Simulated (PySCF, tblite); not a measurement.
# C₆H₈O₃: a rotation path, then NMR shifts on frames, part 2 of 2

tblite 0.8.0 and PySCF 2.14.0. Atoms count from 0.

## 5. Nuclear shieldings: image 5, PBE0/pcSseg-1

The job: settings as JSON, then the geometry in Å.

```
{"job": {"kind": "nmr", "xc": "PBE0", "basis": "pcSseg-1", "pop": false}, "charge": 0, "multiplicity": 1}
C      0.851500     2.366800    -0.428200
C      0.674200     1.076500    -0.124200
O     -0.354300     0.699100     0.687100
C     -1.130100    -0.431500     0.324900
C     -2.057500    -0.777300     1.477400
C      1.708500     0.105600    -0.596000
O      2.705100     0.475600    -1.174000
C      1.571900    -1.371900    -0.264300
O      1.450400    -2.257700    -1.062000
H      1.720900     2.665500    -0.985500
H      0.157100     3.121700    -0.108500
H     -1.702600    -0.206600    -0.585200
H     -0.478300    -1.287900     0.117300
H     -2.773900     0.021100     1.646400
H     -2.591600    -1.694200     1.245200
H     -1.479100    -0.922600     2.385800
H      1.720700    -1.570200     0.820500
```

With the program's defaults for keys left out, this is: GIAO PBE0/pcSseg-1 NMR shielding, non-relativistic, gas phase.

Standard output:

```text
coarse grid: 14736 points
cycle   1  E = -458.1161247657  dE =  1.544e+00  |g| = 1.196e+00  |ddm| = 3.738e+00
cycle   2  E = -457.0045128565  dE =  1.112e+00  |g| = 2.699e+00  |ddm| = 3.494e+00
cycle   3  E = -458.3852430000  dE = -1.381e+00  |g| = 2.198e-01  |ddm| = 2.716e+00
cycle   4  E = -458.3915804851  dE = -6.337e-03  |g| = 1.490e-01  |ddm| = 3.143e-01
cycle   5  E = -458.3953584132  dE = -3.778e-03  |g| = 3.725e-02  |ddm| = 1.420e-01
cycle   6  E = -458.3956131606  dE = -2.547e-04  |g| = 1.274e-02  |ddm| = 3.409e-02
cycle   7  E = -458.3956408953  dE = -2.773e-05  |g| = 4.817e-03  |ddm| = 1.188e-02
cycle   8  E = -458.3956449420  dE = -4.047e-06  |g| = 1.174e-03  |ddm| = 3.810e-03
final grid: 143848 points
cycle   9  E = -458.4818844058  dE = -1.688e-06  |g| = 1.835e-02  |ddm| = 2.936e-02
cycle  10  E = -458.4817087954  dE =  1.756e-04  |g| = 3.587e-02  |ddm| = 3.808e-02
cycle  11  E = -458.4819443568  dE = -2.356e-04  |g| = 3.727e-03  |ddm| = 2.737e-02
cycle  12  E = -458.4819469864  dE = -2.630e-06  |g| = 5.878e-04  |ddm| = 2.786e-03
cycle  13  E = -458.4819470516  dE = -6.519e-08  |g| = 1.959e-04  |ddm| = 6.832e-04
cycle  14  E = -458.4819470600  dE = -8.409e-09  |g| = 5.752e-05  |ddm| = 2.121e-04
cycle  15  E = -458.4819470607  dE = -7.126e-10  |g| = 1.801e-05  |ddm| = 5.280e-05
converged SCF energy = -458.4819470607

GIAO shielding tensors (ppm)
atom      isotropic    diamagn.    paramagn.     s11        s22        s33       span
  0 C       66.669     254.423    -187.754    -34.946     65.342    169.612    204.558
  1 C       22.213     254.077    -231.863    -79.442     52.322     93.760    173.202
  2 O      235.046     400.827    -165.781    151.489    258.522    295.128    143.639
  3 C      115.942     248.975    -133.033     85.846    101.530    160.450     74.604
  4 C      169.285     247.189     -77.904    154.069    168.079    185.707     31.638
  5 C      -11.420     251.318    -262.738    -96.774    -29.267     91.782    188.555
  6 O     -324.000     396.644    -720.644   -942.301   -384.342    354.643   1296.944
  7 C      -18.901     251.960    -270.861   -109.407    -38.822     91.525    200.932
  8 O     -391.705     395.763    -787.468  -1098.461   -456.988    380.332   1478.793
  9 H       25.246      30.612      -5.366     23.118     23.991     28.630      5.512
 10 H       26.053      30.954      -4.901     23.270     25.221     29.668      6.398
 11 H       27.997      32.079      -4.082     24.260     27.441     32.291      8.031
 12 H       27.046      33.784      -6.739     20.560     27.966     32.611     12.051
 13 H       30.054      28.935       1.119     26.127     28.072     35.962      9.835
 14 H       30.582      28.198       2.384     26.607     27.871     37.268     10.661
 15 H       30.252      29.750       0.502     26.662     28.577     35.517      8.855
 16 H       21.286      28.899      -7.613     18.139     21.282     24.437      6.298
```

Wall time 24 s (1 thread of Arm Neoverse V2, shared host); peak memory 0.88 GiB.

This run: δ C7 205.8, C5 198.3, C1 164.7, C0 120.3, H16 10.43, H9 6.47 ppm.

## 6. Nuclear shieldings: image 6, PBE0/pcSseg-1

The job: settings as JSON, then the geometry in Å.

```
{"job": {"kind": "nmr", "xc": "PBE0", "basis": "pcSseg-1", "pop": false}, "charge": 0, "multiplicity": 1}
C      0.872200     2.400900    -0.389000
C      0.643100     1.108400    -0.120100
O     -0.447800     0.758400     0.611700
C     -1.012400    -0.529600     0.456200
C     -2.127800    -0.721300     1.470100
C      1.673700     0.133900    -0.585800
O      2.720600     0.509000    -1.067700
C      1.499000    -1.369000    -0.441000
O      1.105600    -2.113500    -1.294200
H      1.774300     2.680000    -0.902400
H      0.184100     3.170700    -0.093900
H     -1.391000    -0.648000    -0.568000
H     -0.249300    -1.297600     0.638400
H     -2.913500     0.014200     1.328100
H     -2.543000    -1.717600     1.344700
H     -1.734600    -0.624700     2.478400
H      1.939800    -1.742200     0.511200
```

Level: GIAO PBE0/pcSseg-1 NMR shielding, non-relativistic, gas phase.

Standard output:

```text
coarse grid: 14736 points
cycle   1  E = -458.1128304341  dE =  1.558e+00  |g| = 1.199e+00  |ddm| = 3.747e+00
cycle   2  E = -457.0176524489  dE =  1.095e+00  |g| = 2.683e+00  |ddm| = 3.432e+00
cycle   3  E = -458.3830019585  dE = -1.365e+00  |g| = 2.160e-01  |ddm| = 2.661e+00
cycle   4  E = -458.3891264964  dE = -6.125e-03  |g| = 1.471e-01  |ddm| = 3.052e-01
cycle   5  E = -458.3928037799  dE = -3.677e-03  |g| = 3.933e-02  |ddm| = 1.406e-01
cycle   6  E = -458.3930817654  dE = -2.780e-04  |g| = 1.401e-02  |ddm| = 3.674e-02
cycle   7  E = -458.3931151628  dE = -3.340e-05  |g| = 4.817e-03  |ddm| = 1.270e-02
cycle   8  E = -458.3931192194  dE = -4.057e-06  |g| = 1.168e-03  |ddm| = 3.827e-03
final grid: 143848 points
cycle   9  E = -458.4796227943  dE = -4.311e-06  |g| = 1.829e-02  |ddm| = 3.034e-02
cycle  10  E = -458.4794474559  dE =  1.753e-04  |g| = 3.580e-02  |ddm| = 3.803e-02
cycle  11  E = -458.4796832381  dE = -2.358e-04  |g| = 3.638e-03  |ddm| = 2.732e-02
cycle  12  E = -458.4796857874  dE = -2.549e-06  |g| = 5.810e-04  |ddm| = 2.727e-03
cycle  13  E = -458.4796858500  dE = -6.260e-08  |g| = 2.030e-04  |ddm| = 6.699e-04
cycle  14  E = -458.4796858586  dE = -8.633e-09  |g| = 6.131e-05  |ddm| = 2.190e-04
cycle  15  E = -458.4796858594  dE = -7.639e-10  |g| = 1.986e-05  |ddm| = 5.536e-05
converged SCF energy = -458.4796858594

GIAO shielding tensors (ppm)
atom      isotropic    diamagn.    paramagn.     s11        s22        s33       span
  0 C       69.485     254.657    -185.172    -29.725     67.571    170.609    200.334
  1 C       23.146     253.252    -230.106    -76.832     52.289     93.980    170.811
  2 O      226.007     400.131    -174.124    141.539    256.590    279.893    138.354
  3 C      111.965     249.748    -137.782     87.887    102.051    145.958     58.071
  4 C      168.944     246.107     -77.163    154.596    167.120    185.117     30.522
  5 C      -12.256     252.212    -264.468   -101.823    -24.749     89.804    191.628
  6 O     -300.807     397.107    -697.914   -883.506   -389.836    370.922   1254.428
  7 C      -14.158     251.474    -265.632   -110.363    -21.032     88.920    199.283
  8 O     -349.133     397.812    -746.945   -993.010   -432.874    378.483   1371.493
  9 H       25.243      30.588      -5.346     23.059     24.107     28.562      5.503
 10 H       26.177      30.862      -4.685     23.689     25.122     29.722      6.033
 11 H       27.941      32.772      -4.831     24.088     27.708     32.027      7.938
 12 H       27.191      34.042      -6.851     20.883     28.018     32.673     11.790
 13 H       30.117      28.842       1.275     26.274     28.066     36.013      9.739
 14 H       30.500      27.987       2.512     26.504     28.040     36.955     10.450
 15 H       30.205      29.169       1.035     26.533     28.284     35.797      9.263
 16 H       21.520      28.430      -6.910     19.161     21.560     23.839      4.678
```

Run time: 24 s. Hardware: 1 thread of Arm Neoverse V2, shared host; peak memory 0.88 GiB.

This run: δ C7 201.1, C5 199.2, C1 163.8, C0 117.4, H16 10.20, H9 6.47 ppm.

## 7. NMR shieldings: image 8, PBE0/pcSseg-1

The job: settings as JSON, then the geometry in Å.

```
{"job": {"kind": "nmr", "xc": "PBE0", "basis": "pcSseg-1", "pop": false}, "charge": 0, "multiplicity": 1}
C      0.805200     2.329500    -0.389600
C      0.566200     1.026200    -0.184000
O     -0.700000     0.593300    -0.007400
C     -0.959400    -0.690700     0.535300
C     -2.087400    -0.564100     1.549600
C      1.722700     0.096300    -0.258000
O      2.848900     0.413100     0.059700
C      1.491800    -1.280500    -0.866100
O      0.751600    -1.512000    -1.779000
H      1.809100     2.675900    -0.546100
H     -0.001500     3.038100    -0.434300
H     -1.255300    -1.366700    -0.277200
H     -0.059300    -1.098400     1.016700
H     -2.959300    -0.128500     1.070200
H     -2.345800    -1.545000     1.937700
H     -1.784700     0.078500     2.372500
H      2.150000    -2.053000    -0.423300
```

Method: GIAO PBE0/pcSseg-1 NMR shielding, non-relativistic, gas phase.

Standard output:

```text
coarse grid: 14736 points
cycle   1  E = -458.1371583060  dE =  1.534e+00  |g| = 1.166e+00  |ddm| = 3.740e+00
cycle   2  E = -457.2141146995  dE =  9.230e-01  |g| = 2.507e+00  |ddm| = 3.152e+00
cycle   3  E = -458.3939602222  dE = -1.180e+00  |g| = 1.876e-01  |ddm| = 2.377e+00
cycle   4  E = -458.3987635092  dE = -4.803e-03  |g| = 1.271e-01  |ddm| = 2.514e-01
cycle   5  E = -458.4015176104  dE = -2.754e-03  |g| = 3.776e-02  |ddm| = 1.206e-01
cycle   6  E = -458.4017728236  dE = -2.552e-04  |g| = 1.361e-02  |ddm| = 3.791e-02
cycle   7  E = -458.4018045892  dE = -3.177e-05  |g| = 4.473e-03  |ddm| = 1.222e-02
cycle   8  E = -458.4018081093  dE = -3.520e-06  |g| = 1.059e-03  |ddm| = 3.670e-03
final grid: 143848 points
cycle   9  E = -458.4886397197  dE = -1.787e-05  |g| = 1.722e-02  |ddm| = 3.311e-02
cycle  10  E = -458.4884938808  dE =  1.458e-04  |g| = 3.295e-02  |ddm| = 3.431e-02
cycle  11  E = -458.4886936755  dE = -1.998e-04  |g| = 3.226e-03  |ddm| = 2.409e-02
cycle  12  E = -458.4886957114  dE = -2.036e-06  |g| = 5.405e-04  |ddm| = 2.353e-03
cycle  13  E = -458.4886957573  dE = -4.594e-08  |g| = 2.529e-04  |ddm| = 6.796e-04
cycle  14  E = -458.4886957704  dE = -1.307e-08  |g| = 7.043e-05  |ddm| = 2.597e-04
cycle  15  E = -458.4886957713  dE = -8.752e-10  |g| = 2.574e-05  |ddm| = 6.322e-05
converged SCF energy = -458.4886957713

GIAO shielding tensors (ppm)
atom      isotropic    diamagn.    paramagn.     s11        s22        s33       span
  0 C       72.655     254.449    -181.794    -24.454     77.715    164.703    189.157
  1 C       18.686     254.798    -236.113    -82.601     44.874     93.783    176.383
  2 O      215.506     400.975    -185.468    135.867    249.629    261.024    125.157
  3 C      109.492     249.210    -139.718     84.031    102.058    142.386     58.355
  4 C      167.334     245.825     -78.491    151.085    165.961    184.957     33.871
  5 C       -8.740     254.999    -263.740   -104.117     -9.750     87.645    191.762
  6 O     -320.794     398.392    -719.186   -889.042   -442.147    368.809   1257.852
  7 C      -12.247     249.497    -261.743   -105.146    -13.977     82.384    187.530
  8 O     -371.889     401.917    -773.805  -1031.692   -464.817    380.843   1412.535
  9 H       25.995      30.511      -4.516     23.342     25.318     29.325      5.983
 10 H       26.403      30.995      -4.592     23.929     25.179     30.102      6.173
 11 H       27.470      32.361      -4.890     22.690     28.447     31.274      8.584
 12 H       28.707      33.446      -4.739     23.749     30.614     31.758      8.009
 13 H       30.082      28.944       1.138     26.458     28.137     35.650      9.192
 14 H       30.692      27.859       2.834     26.720     27.946     37.412     10.692
 15 H       30.328      29.491       0.837     26.482     28.826     35.678      9.196
 16 H       22.099      28.096      -5.997     20.379     22.166     23.751      3.371
```

It took 25 s on 1 thread of Arm Neoverse V2, shared host; peak memory 0.88 GiB.

In short: δ C7 199.2, C5 195.7, C1 168.2, C0 114.3, H16 9.62, H9 5.72 ppm.

## 8. Run by run: NMR shifts

Shifts (ppm) of some atoms, chosen among heavy atoms and hydrogens apart, with basis size and wall time:

| frame | C0 | C3 | H10 | H12 | O8 | O6 | O2 | functions | time |
| --- | --- | --- | --- | --- | --- | --- | --- | --- | --- |
| image 0 | 99.8 | 67.1 | 4.68 | 3.82 | 716.6 | 624.9 | 142.9 | 193 | 28 s |
| image 2 | 111.7 | 70.3 | 5.27 | 3.81 | 695.4 | 624.9 | 113.8 | 193 | 21 s |
| image 5 | 120.3 | 71.0 | 5.66 | 4.67 | 727.8 | 660.1 | 101.0 | 193 | 24 s |
| image 6 | 117.4 | 75.0 | 5.54 | 4.53 | 685.2 | 636.9 | 110.1 | 193 | 24 s |
| image 8 | 114.3 | 77.4 | 5.31 | 3.01 | 708.0 | 656.9 | 120.6 | 193 | 25 s |

## 9. What came out

What follows sums up all 2 parts.

```
                                       quantity                                                value
                                        barrier                   0.291 eV (6.7 kcal/mol) at image 5
                          end to end (GFN2-xTB)                                             0.190 eV
13C shifts against TMS (PBE0/pcSseg-1, image 0)            206.1, 198.2, 165.5, 99.8, 67.1, 16.9 ppm
 1H shifts against TMS (PBE0/pcSseg-1, image 0)  10.23, 5.85, 4.68, 3.93, 3.82, 1.68, 1.60, 1.19 ppm
17O shifts against H2O (PBE0/pcSseg-1, image 0)                              716.6, 624.9, 142.9 ppm
          surface potential, least and greatest                                   -1.44 V and 1.32 V
                       range of the shift of O8                                   685.2 to 727.8 ppm
```

Along the band the dihedral turns by 196°, and the top (dihedral -50°) lies 6.7 kcal/mol above the start (GFN2-xTB, rough), so at room temperature this motion is fast. The top was not checked by a frequency run. Shifts at one fixed geometry are not the observed spectrum, which averages over the motion. In the first frame run (image 0): The largest span, 1451 ppm, is at O8, where the paramagnetic term is -778 ppm. By nearest atom (PBE0/pcSseg-1), the HOMO sits on O8 37 %; O6 27 % and the LUMO on C5 31 %; O6 24 %. Across the 5 runs the shift of O8 moves most, between 685.2 (image 6) and 727.8 ppm (image 5).
